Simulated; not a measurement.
# LaBi: how the settings move a single-point run

Question: which choices in the input matter for LaBi?

Program: an electronic-structure code. Level of theory: reference: DFT, r2SCAN, plane waves, PAW. These are calculated values, not measurements.

3 further runs of the same task are left out: 1 for a known fault of the program, 2 that didn't finish.

## (1) Starting point

Symmetry: Fm-3m, No. 225, cubic system. Conventional cell: a = 6.660 Å, b = 6.660 Å, c = 6.660 Å, α = 90.00°, β = 90.00°, γ = 90.00°. La (site symmetry m-3m) is surrounded by 6 Bi at 3.33 Å. Bi (site symmetry m-3m) is surrounded by 6 La at 3.33 Å.

Structure file:

```xyz
2
Lattice="0.0000 3.3300 3.3300 3.3300 0.0000 3.3300 3.3300 3.3300 0.0000" Properties=species:S:1:pos:R:3 pbc="T T T"
La    0.0000    0.0000    0.0000
Bi    3.3300    3.3300    3.3300
```

## (2) The reference run

The input, input.yaml:

```yaml
crystal:
  lattice:
    - [0.0, 3.3299842651, 3.3299842651]
    - [3.3299842651, 0.0, 3.3299842651]
    - [3.3299842651, 3.3299842651, 0.0]
  atoms:
    - { symbol: La, position: [0.0, 0.0, 0.0] }
    - { symbol: Bi, position: [0.5, 0.5, 0.5] }
kpoints:
  mp_grid: { grid: [4, 4, 4] }
hamiltonian:
  xc: r2scan
scf:
  occupations: { method: fermi_dirac, width: 0.02 }
  n_extra_bands: 4
output:
  forces: true
  stress: true
  eigenvalues: true
```

Command:

```
$ dft run input.yaml --threads 4 --pin off --max-ram 3686MiB --backend cpu --events-out ev --progress --plain --runs-dir out
```

## (3) Changed: xc pbesol

Changes to input.yaml since step 2:

```diff
@@ -11,3 +11,3 @@
 hamiltonian:
-  xc: r2scan
+  xc: pbesol
 scf:
```

## (4) Changed: exchange pbe, correlation pbe, coeff 1.0, omega 0.5

Changes to input.yaml since step 2:

```diff
@@ -11,3 +11,3 @@
 hamiltonian:
-  xc: r2scan
+  xc: { exchange: pbe, correlation: pbe, exx: { coeff: 1.0, omega: 0.5 } }
 scf:
```

## (5) Variant: xc hse06, accuracy low

Changes to input.yaml since step 2:

```diff
@@ -11,3 +11,3 @@
 hamiltonian:
-  xc: r2scan
+  xc: hse06
 scf:
@@ -19 +19,2 @@
   eigenvalues: true
+accuracy: low
```

**Question.** What will these runs give? Wanted: for each run, ending; energy change; pressure; gap; force.

As calculated:

| run | ending | energy change | pressure (GPa) | gap (eV) | force (eV/Å) | cycles | time |
| --- | --- | --- | --- | --- | --- | --- | --- |
| reference | converged | - | 0.0 | 0.00 | 0.00 | 7 | 5.3 s |
| 1: xc pbesol | converged | not comparable | -2.1 | 0.00 | 0.00 | 6 | 1.6 s |
| 2: exchange pbe, correlation pbe, coeff 1.0, omega 0.5 | converged | not comparable | -1.1 | 0.00 | 0.00 | 22 | 38 s |
| 3: xc hse06, accuracy low | converged | not comparable | -0.7 | 0.00 | 0.00 | 17 | 39 s |

Residual by cycle in the longest SCF loop of each run; runs are numbered as in the table. The quantity is the density residual dr2, in eV.

| cycle | reference | run 1 | run 2 | run 3 |
| --- | --- | --- | --- | --- |
| 1 | 0.103 | 0.00228 | 0.218 | 0.0841 |
| 2 | 0.00826 | 6.3e-4 | 0.0325 | 0.00356 |
| 3 | 5.4e-4 | 1.3e-4 | 0.0126 | 0.00124 |
| 4 | 5.7e-5 | 4.8e-6 | 0.00364 | 1.3e-4 |
| 5 | 2.8e-6 | 6.6e-7 | 0.00135 | 7.6e-5 |
| 6 | 2.8e-7 | 2.1e-8 | 3.2e-4 | 7.8e-5 |
| 7 | 3.1e-9 | - | 1.3e-4 | 1.3e-6 |

Of the variants the dearest is «xc hse06, accuracy low» (39 s), the cheapest «xc pbesol» (1.6 s), on a shared host.

Timing: 4 timed runs behind this (inputs of 2 atoms) needed 1.6 to 39 s of wall time each, on 4 threads (processor not recorded). Of these: r2SCAN single point, 5.3 s. The program was a development build.
